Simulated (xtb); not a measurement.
# C2HBF (SMILES C#C[B]F) at 3 levels

Wanted: a comparison of 3 runs (GFN2-xTB, GFN0-xTB, GFN1-xTB) of C2HBF. 

The calculation is run with xtb 6.7.1.

2 further runs of the same task are left out: 2 that didn't finish.

## Step 1: The molecule

C2HBF has 5 atoms, charge 0, and is taken as a doublet. As SMILES, `C#C[B]F`. The coordinates come from a GFN2-xTB relaxation.

Bond lengths: C1–C2 1.222 Å, C2–B3 1.456 Å, B3–F4 1.309 Å, C1–H5 1.051 Å. Angles: C1–C2–B3 166.7°, C2–B3–F4 133.2°, C2–C1–H5 175.3°.

## Step 2: Energy and gradient at GFN2-xTB (run 1)

The input, .CHRG:

```
0
```

The input, .UHF:

```
1
```

The input, mol.xyz:

```xyz
5

C      0.47421     1.18257    -0.30050
C      0.05474     0.07167    -0.01379
B     -0.12109    -1.31218     0.40500
F     -1.16106    -2.10392     0.46817
H      0.75320     2.16186    -0.55887
```

Run with:

```
$ xtb mol.xyz --grad --json --gfn 2 --parallel 1 > mol.out
```

What it wrote:

```text
* xtb version 6.7.1
[...]
          :  # basis functions                  17          :
[...]
          :  # electrons                        19          :
[...]
          :  Hamiltonian                  GFN2-xTB          :
[...]
          :  net charge                          0          :
          :  unpaired electrons                  1          :
[...]
   *** convergence criteria satisfied after 11 iterations ***
[...]
         ::                     SUMMARY                     ::
         :::::::::::::::::::::::::::::::::::::::::::::::::::::
         :: total energy             -10.636607422471 Eh    ::
         :: gradient norm              0.000885774018 Eh/a0 ::
         :: HOMO-LUMO gap              0.792241298178 eV    ::
         ::.................................................::
         :: SCC energy               -10.801681141399 Eh    ::
         :: -> isotropic ES            0.027403625783 Eh    ::
         :: -> anisotropic ES          0.000957011050 Eh    ::
         :: -> anisotropic XC          0.006264607827 Eh    ::
         :: -> dispersion             -0.001779744321 Eh    ::
         :: repulsion energy           0.165073718928 Eh    ::
         :: add. restraining           0.000000000000 Eh    ::
         :: total charge              -0.000000000000 e     ::
         :::::::::::::::::::::::::::::::::::::::::::::::::::::
[...]
        10        1.0000           -0.2993860              -8.1467 (HOMO)
        11        0.0000           -0.2702717              -7.3545 (LUMO)
[...]
     #   Z          covCN         q      C6AA      α(0)
     1   6          1.909    -0.075    33.156     9.299
     2   6          1.887    -0.105    34.042     9.423
     3   5          1.629     0.320    35.630    12.579
     4   9          0.722    -0.222    11.469     3.999
     5   1          0.928     0.082     1.960     2.189
[...]
     #   Z sym  total        # sym  WBO       # sym  WBO       # sym  WBO
 ---------------------------------------------------------------------------
     1   6      3.899 --     2      2.634     5      0.969     3      0.250
     2   6      3.952 --     1      2.634     3      1.285
     3   5      2.748 --     2      1.285     4      1.199     1      0.250
     4   9      1.270 --     3      1.199
     5   1      0.993 --     1      0.969
 ---------------------------------------------------------------------------
[...]
molecular dipole:
                 x           y           z       tot (Debye)
 q only:        0.451       0.239       0.008
   full:        0.310       0.254      -0.023       1.020
molecular quadrupole (traceless):
[...]
          | TOTAL ENERGY              -10.636607422471 Eh   |
          | GRADIENT NORM               0.000885774018 Eh/α |
          | HOMO-LUMO GAP               0.792241298178 eV   |
           -------------------------------------------------
[...]
```

Standard error:

```text
normal termination of xtb
```

Wall time 0.022 s (1 thread of Arm Neoverse V1, shared host).

## Step 3: Energy and forces at GFN0-xTB (run 2)

The input, xcontrol:

```
$chrg 0
$spin 1
$end
```

The input, struc.xyz:

```xyz
5
C2HBF
C      0.47421     1.18257    -0.30050
C      0.05474     0.07167    -0.01379
B     -0.12109    -1.31218     0.40500
F     -1.16106    -2.10392     0.46817
H      0.75320     2.16186    -0.55887
```

Run with:

```
$ xtb struc.xyz --gfn 0 --grad -I xcontrol -P 1 > struc.out
```

What it wrote:

```text
* xtb version 6.7.1
[...]
          :  # basis functions                  18          :
[...]
          :  # electrons                        19          :
[...]
 Zeroth order Hamiltonian       ...        0 min,  0.000 sec ( 20.189%)
[...]
         ::                     SUMMARY                     ::
         :::::::::::::::::::::::::::::::::::::::::::::::::::::
         :: total energy              -9.902105467524 Eh    ::
         :: gradient norm              0.037567236710 Eh/a0 ::
         :: HOMO-LUMO gap              0.668040913059 eV    ::
         ::.................................................::
         :: H0 energy                -10.029110894848 Eh    ::
         :: repulsion energy           0.180324264374 Eh    ::
         :: electrostat energy        -0.029459629846 Eh    ::
         :: -> Gsolv                   0.000000000000 Eh    ::
         ::    -> Gsasa                0.000000000000 Eh    ::
         ::    -> Gshift               0.000000000000 Eh    ::
         :: dispersion energy         -0.000814789196 Eh    ::
         :: short-range corr.         -0.023044418008 Eh    ::
         :: add. restraining           0.000000000000 Eh    ::
         :: total charge              -0.000000000000 e     ::
         :::::::::::::::::::::::::::::::::::::::::::::::::::::
[...]
        10        1.0000           -0.3103332              -8.4446 (HOMO)
        11        0.0000           -0.2857831              -7.7766 (LUMO)
[...]
     #   Z          covCN         q      C6AA      α(0)
     1   6          1.909    -0.210    37.899     9.931
     2   6          1.887     0.009    31.413     9.042
     3   5          1.629     0.212    48.647    13.846
     4   9          0.722    -0.210    11.398     3.890
     5   1          0.928     0.200     1.099     1.640
[...]
     #   Z sym  total        # sym  WBO       # sym  WBO       # sym  WBO
 ---------------------------------------------------------------------------
     1   6      3.884 --     2      2.632     5      0.966     3      0.241
     2   6      3.854 --     1      2.632     3      1.192
     3   5      2.620 --     2      1.192     4      1.172     1      0.241
     4   9      1.243 --     3      1.172
     5   1      0.986 --     1      0.966
 ---------------------------------------------------------------------------
[...]
          | TOTAL ENERGY               -9.902105467524 Eh   |
          | GRADIENT NORM               0.037567236710 Eh/α |
          | HOMO-LUMO GAP               0.668040913059 eV   |
           -------------------------------------------------
[...]
```

Standard error:

```text
normal termination of xtb
```

Run time: 0.022 s. Hardware: 1 thread of Arm Neoverse V1, shared host.

## Step 4: Energy and gradient at GFN1-xTB (run 3)

.CHRG is that of step 2.

.UHF is that of step 2.

The input, start.xyz:

```xyz
5

C      0.474210     1.182570    -0.300500
C      0.054740     0.071670    -0.013790
B     -0.121090    -1.312180     0.405000
F     -1.161060    -2.103920     0.468170
H      0.753200     2.161860    -0.558870
```

Run with:

```
$ xtb start.xyz --gfn 1 --grad --json | tee out.txt
```

What it wrote:

```text
* xtb version 6.7.1
[...]
          :  # basis functions                  18          :
[...]
          :  # electrons                        19          :
[...]
          :  Hamiltonian                  GFN1-xTB          :
[...]
          :  net charge                          0          :
          :  unpaired electrons                  1          :
[...]
   *** convergence criteria satisfied after 10 iterations ***
[...]
         ::                     SUMMARY                     ::
         :::::::::::::::::::::::::::::::::::::::::::::::::::::
         :: total energy             -11.197952785945 Eh    ::
         :: gradient norm              0.030833232438 Eh/a0 ::
         :: HOMO-LUMO gap              0.928163678837 eV    ::
         ::.................................................::
         :: SCC energy               -11.366308955872 Eh    ::
         :: -> electrostatic           0.013581723781 Eh    ::
         :: repulsion energy           0.169392186246 Eh    ::
         :: dispersion energy         -0.001036016319 Eh    ::
         :: halogen bond corr.         0.000000000000 Eh    ::
         :: add. restraining           0.000000000000 Eh    ::
         :: total charge              -0.000000000000 e     ::
         :::::::::::::::::::::::::::::::::::::::::::::::::::::
[...]
        10        1.0000           -0.3282580              -8.9324 (HOMO)
        11                         -0.2941486              -8.0042 (LUMO)
[...]
     #   Z sym  total        # sym  WBO       # sym  WBO       # sym  WBO
 ---------------------------------------------------------------------------
     1   6      3.911 --     2      2.640     5      0.981     3      0.246
     2   6      3.950 --     1      2.640     3      1.274
     3   5      2.677 --     2      1.274     4      1.148     1      0.246
     4   9      1.227 --     3      1.148
     5   1      0.994 --     1      0.981
 ---------------------------------------------------------------------------
[...]
          | TOTAL ENERGY              -11.197952785945 Eh   |
          | GRADIENT NORM               0.030833232438 Eh/α |
          | HOMO-LUMO GAP               0.928163678837 eV   |
           -------------------------------------------------
[...]
```

Standard error:

```text
normal termination of xtb
```

It took 0.022 s on 1 thread of Arm Neoverse V1, shared host.

## Step 5: Overview of the runs

```tsv
run	level	energy (Eh)	dipole moment (D)	HOMO energy (eV)	LUMO energy (eV)	wall time
1	GFN2-xTB	-10.636607	1.02	-8.15	-7.35	0.022 s
2	GFN0-xTB	-9.902105	1.66	-8.44	-7.78	0.022 s
3	GFN1-xTB	-11.197953	1.18	-8.93	-8.00	0.022 s
```

## Step 6: Results

| quantity | value |
| --- | --- |
| run 3: total energy | -11.19795 Eh |
| run 3: dipole moment | 1.18 D |
| run 3: HOMO energy (partly filled) | -8.93 eV |
| run 3: LUMO energy | -8.00 eV |
| run 3: dispersion energy | -2.72 kJ/mol |
| run 3: largest force on an atom | 1.154 eV/Å |

The dipole moment (its size) runs from 1.02 D (GFN2-xTB) to 1.66 D (GFN0-xTB). Force-field and semi-empirical energies have zeros of their own, so their totals don't compare. All runs together took 0.066 s, the longest 0.022 s.
